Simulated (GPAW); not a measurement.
# CaCuH2 (R-3m) in GPAW: a series of runs, part 3 of 3

GPAW 26.7.0.

## 4. Relaxation of cell and atoms, PBE+D4

The input, run.py:

```python
from ase.calculators.mixing import SumCalculator
from ase.filters import FrechetCellFilter
from ase.io import read, write
from ase.optimize import BFGS
from dftd4.ase import DFTD4
from gpaw import GPAW, PW

atoms = read('POSCAR')

calc = GPAW(mode=PW(600),
            xc='PBE',
            kpts={'size': (6, 6, 6), 'gamma': True},
            occupations={'name': 'fermi-dirac', 'width': 0.05},
            nbands=24,
            convergence={'density': 1e-05, 'forces': 0.0001},
            maxiter=150,
            txt='gpaw.txt')
atoms.calc = SumCalculator([calc, DFTD4(method='pbe')])
opt = BFGS(FrechetCellFilter(atoms), trajectory='relax.traj', logfile='-')
done = opt.run(fmax=0.02, steps=60)
calc.write('gs.gpw')
write('result.traj', atoms)
print('Converged:', done)
print('Cell:', atoms.cell.cellpar().round(4))
print('Volume:', round(atoms.get_volume(), 4))
print(atoms.get_scaled_positions().round(5))
```

The input, POSCAR:

```
CaCuH2
1.0
    1.9452411880      1.1230855235      4.3573800000
   -1.9452411880      1.1230855235      4.3573800000
    0.0000000000     -2.2461710470      4.3573800000
Ca Cu H
1 1 2
Direct
    0.5000000000      0.5000000000      0.5000000000
    0.0000000000      0.0000000000      0.0000000000
    0.8818100000      0.8818100000      0.8818100000
    0.1181900000      0.1181900000      0.1181900000
```

Potentials or basis: GPAW PAW data sets (gpaw-data 1.2.1), pw.

Run with:

```bash
$ OMP_NUM_THREADS=1 python run.py
```

gpaw.txt:

```text
__  _  _
 | _ |_)|_||  |
 |__||  | ||/\| - 26.7.0

Input parameters:
  mode=PW(ecut=600.0),
  convergence={'density': 1e-05, 'forces': 0.0001},
  kpts=MonkhorstPack(size=(6, 6, 6), gamma=True),
  maxiter=150,
  nbands=24,
  occupations=Occupations(name='fermi-dirac', width=0.05),
  xc=XC(name='PBE')

Diagonalizing LCAO Hamiltonian
Converting LCAO to pw mode

       H

       Ca

       H

       Cu

Atoms  # Å, Bohr magnetons
|   | symbol |         x |         y |         z |    initial magnetic moments |
|---|--------|-----------|-----------|-----------|-----------------------------|
| 0 |     Ca |  0.000000 |  0.000000 |  6.536070 | ( 0.0000,  0.0000,  0.0000) |
| 1 |     Cu |  0.000000 |  0.000000 |  0.000000 | ( 0.0000,  0.0000,  0.0000) |
| 2 |      H |  0.000000 | -0.000000 | 11.527144 | ( 0.0000,  0.0000,  0.0000) |
| 3 |      H | -0.000000 |  0.000000 |  1.544996 | ( 0.0000,  0.0000,  0.0000) |

Unit cell  # Å
| periodic |         x |         y |        z |  lengths |    angles |
|----------|-----------|-----------|----------|----------|-----------|
|      yes |  1.945241 |  1.123086 | 4.357380 | 4.902249 | 46.757299 |
|      yes | -1.945241 |  1.123086 | 4.357380 | 4.902249 | 46.757299 |
|      yes |  0.000000 | -2.246171 | 4.357380 | 4.902249 | 46.757299 |

Number of symmetries: 12
Symmetry operations  # r_c * U_cc + t_c -> r_c
|    | kind |            matrix            |
|----|------|------------------------------|
|  0 |  E   |  1, 0, 0,  0, 1, 0,  0, 0, 1 |
|  1 |  σ   |  1, 0, 0,  0, 0, 1,  0, 1, 0 |
|  2 |  σ   |  0, 1, 0,  1, 0, 0,  0, 0, 1 |
|  3 |  C3  |  0, 1, 0,  0, 0, 1,  1, 0, 0 |
|  4 |  C3  |  0, 0, 1,  1, 0, 0,  0, 1, 0 |
|  5 |  σ   |  0, 0, 1,  0, 1, 0,  1, 0, 0 |
|  6 |  C2  |  0, 0,-1,  0,-1, 0, -1, 0, 0 |
|  7 |  S6  |  0, 0,-1, -1, 0, 0,  0,-1, 0 |
|  8 |  S6  |  0,-1, 0,  0, 0,-1, -1, 0, 0 |
|  9 |  C2  |  0,-1, 0, -1, 0, 0,  0, 0,-1 |
| 10 |  C2  | -1, 0, 0,  0, 0,-1,  0,-1, 0 |
| 11 |  i   | -1, 0, 0,  0,-1, 0,  0, 0,-1 |

BZ-sampling:
  Number of BZ points: 216
  Number of IBZ points: 32

  Monkhorst-Pack size: [6, 6, 6]
  Monkhorst-Pack shift: [0.08333333333333333, 0.08333333333333333, 0.08333333333333333]

K-points  # in reciprocal-cell coordinates
|     |                                coordinates |     weight |
|-----|--------------------------------------------|------------|
|   0 | (  0.00000000,   0.00000000,   0.00000000) | 0.00462963 |
|   1 | (  0.16666667,   0.00000000,  -0.16666667) | 0.02777778 |
|   2 | (  0.16666667,   0.00000000,   0.00000000) | 0.02777778 |
|   3 | (  0.16666667,   0.16666667,  -0.16666667) | 0.02777778 |
|   4 | (  0.16666667,   0.16666667,   0.00000000) | 0.02777778 |
|   5 | (  0.16666667,   0.16666667,   0.16666667) | 0.00925926 |
|   6 | (  0.33333333,  -0.16666667,  -0.16666667) | 0.02777778 |
|   7 | (  0.33333333,   0.00000000,  -0.33333333) | 0.02777778 |
|   8 | (  0.33333333,   0.00000000,  -0.16666667) | 0.05555556 |
|   9 | (  0.33333333,   0.00000000,   0.00000000) | 0.02777778 |
| ... |                                            |            |
|  31 | (  0.50000000,   0.50000000,   0.50000000) | 0.00462963 |

Plane wave coefficients: 1925
Cutoff: 600.0 eV

Spin-components: 1 (collinear spins)
Bands:           24
Projectors:      17
Spin-degeneracy: 2
Datatype:        complex128

Parallelization:
  kpt:    1
  domain: 1
  band:   1

Density:
  Valence electrons: 23.0
  Components: 1
  Grid points: [28 28 28]
  Charge: 0.0  # |e|

Potential:
  Grid points: [28 28 28]

species:
  Ca:
    name:    Calcium
    Z:       20.0
    valence: 10
    core:    10
    charge:  0.0  # [|e|]
    compensation charges:
      type: gauss
      rc: 0.37  # [Å]
      lmax: 2
    cutoffs:
      filter: 2.10  # [Å]
      core: 1.17  # [Å]
    projectors
    | kind |    occ | energy [eV] | rcut [Å] |
    |------|--------|-------------|----------|
    |   3s |  2.000 |     -47.086 |    1.175 |
    |   4s |  2.000 |      -3.766 |    1.175 |
    |   3p |  6.000 |     -28.008 |    1.154 |
    |    p |        |      -0.797 |    1.154 |
    |    d |        |       0.000 |    0.937 |

    Using partial waves for Ca as LCAO basis
[... 1713 lines left out ...]
SCF iterations
|iter     | |      energy | eigst |  dens |force |
|---------|-|-------------|-------|-------|------|
|iter:   1| |  -13.253975 | -3.29 |       |      |
|iter:   2| |  -13.253933 | -6.22 | -2.94 |      |
|iter:   3| |  -13.253835c| -5.93 | -2.99 |      |
|iter:   4| |  -13.253809c| -5.84 | -3.34 |      |
|iter:   5| |  -13.253808c| -7.27 | -3.90 |      |
|iter:   6| |  -13.253808c| -7.80c| -4.15 |      |
|iter:   7| |  -13.253808c| -8.02c| -4.86 |      |
|iter:   8| |  -13.253808c| -9.01c| -5.49c|      |
|iter:   9| |  -13.253808c| -9.54c| -6.00c|-4.72c|

Converged in 9 steps
Energy contributions relative to reference atoms: (reference = -63557.301398)

Energy contributions:
  Kinetic:          -3.723943
  Coulomb:           2.574683
  Zero:             -0.515252
  External:          0.000000
  Xc:              -11.582255
  Entropy:          -0.014083
  Spinorbit:         0.000000
  ----------------------------
  Free energy:     -13.260849
  Extrapolated:    -13.253808

dipole moment: (-0.000000, 0.000000, -28.284524)  # |e|*Ang

Fermi level: 4.397
Eigenvalues  # (at kpt = [0.000, 0.000, 0.000])
| band index |      eig [eV] | occ [0-2] |
|------------|---------------|-----------|
|          0 |       -36.714 |     2.000 |
|        ... |               |           |
|          3 |       -17.704 |     2.000 |
|          4 |        -3.967 |     2.000 |
|          5 |         0.407 |     2.000 |
|          6 |         1.006 |     2.000 |
|          7 |         1.006 |     2.000 |
|          8 |         1.281 |     2.000 |
[... 8 lines left out ...]
|         17 |        11.646 |     0.000 |
|         18 |        11.646 |     0.000 |
|        ... |               |           |
|         23 |        17.529 |     0.000 |

No gap
No difference between direct/indirect transitions

Stress tensor  # eV/Ang^3
|         x |         y |         z |
|-----------|-----------|-----------|
| -0.010286 | -0.000000 | -0.000000 |
| -0.000000 | -0.010286 | -0.000000 |
| -0.000000 | -0.000000 | -0.007551 |

Forces  # eV/Ang
|        x |        y |        z |
|----------|----------|----------|
|  0.00000 |  0.00000 |  0.00000 |  # Ca   0
| -0.00000 |  0.00000 | -0.00000 |  # Cu   1
|  0.00000 | -0.00000 |  0.03299 |  # H    2
| -0.00000 |  0.00000 | -0.03299 |  # H    3

# Writing to gs.gpw (mode='')
```

stdout:

```text
Step          Energy          fmax
BFGS:    0      -13.791645        0.118474
BFGS:    1      -13.792342        0.110526
BFGS:    2      -13.796508        0.119419
BFGS:    3      -13.796926        0.117011
BFGS:    4      -13.798158        0.071838
BFGS:    5      -13.798423        0.033840
BFGS:    6      -13.798507        0.003506
Converged: True
Cell: [ 4.8573  4.8573  4.8573 46.632  46.632  46.632 ]
Volume: 55.3147
[[0.5     0.5     0.5    ]
 [0.      0.      0.     ]
 [0.88013 0.88013 0.88013]
 [0.11987 0.11987 0.11987]]
```

Run time: 4.4 min. Hardware: 1 thread of Arm Neoverse V1, shared host; peak memory 0.31 GiB.

Results:

| Quantity | Value |
| --- | --- |
| Free energy | -13.8055 eV |
| Relaxed volume | 13.83 Å³/atom |
| Relaxed cell | a = 4.857 Å, b = 4.857 Å, c = 4.857 Å, α = 46.63°, β = 46.63°, γ = 46.63° |
| Space group after relaxing (to 0.05 Å) | R-3m (No. 166) |
| Energy gained by relaxing | 1.7 meV/atom |
| Ionic steps | 7 |
| Pressure after relaxing | 0.0 GPa |
| Band gap on the k mesh | none (metal or under the smearing width) |
| Dispersion energy per atom | -0.136 eV |

Forces on the atoms (eV/Å):
```
Ca   0.000  0.000  0.000
Cu   0.000  0.000  0.000
H    0.000  0.000  0.002
H    0.000  0.000 -0.002
```

The path:
| step | energy change (eV) | largest force (eV/Å) | pressure (GPa) | volume (Å³) |
| --- | --- | --- | --- | --- |
| 1 | 0.0000 | 0.1185 | -0.97 | 57.12 |
| 2 | -0.0007 | 0.1018 | -0.98 | 57.06 |
| 3 | -0.0049 | 0.0675 | -0.92 | 56.38 |
| 4 | -0.0053 | 0.0777 | -0.83 | 56.23 |
| 5 | -0.0065 | 0.0723 | -0.33 | 55.55 |
| 6 | -0.0068 | 0.0341 | -0.07 | 55.33 |
| 7 | -0.0069 | 0.0023 | 0.02 | 55.31 |

Final structure:
```
Ca Cu H
1.0
     1.92251    1.10996    4.32029
    -1.92251    1.10996    4.32029
     0.00000   -2.21992    4.32029
Ca Cu H
1 1 2
Direct
  0.50000 0.50000 0.50000
  0.00000 0.00000 0.00000
  0.88013 0.88013 0.88013
  0.11987 0.11987 0.11987
```

Caveat: with this Cu data set, volumes or pressures lay over 1.5 % or 2 GPa off other programs in two to four cells of ten; the real-space grid changes only in steps as the cell moves; pairwise dispersion overbinds metals, which lowers pressure and volume.

## 5. Overview

```csv
level,gap on the mesh (eV),pressure (GPa),relaxed volume (Å³/atom)
PBE,none,0.1,14.31
PBE+D3(BJ),none,-0.1,13.58
PBE+D4,none,0.0,13.83
```

Alike in all rows: task relaxation of cell and atoms; potentials or basis GPAW PAW data sets (gpaw-data 1.2.1), pw; no spin polarisation; cell relaxed; k mesh 6 × 6 × 6; cutoff (eV) 600; smearing fermi-dirac 0.05 eV.

Caveats: with this Cu data set, volumes or pressures lay over 1.5 % or 2 GPa off other programs in two to four cells of ten; the real-space grid changes only in steps as the cell moves; pairwise dispersion overbinds metals, which lowers pressure and volume (some runs).

Total energies depend on the potentials used, so only differences within one code and one set of settings carry meaning.
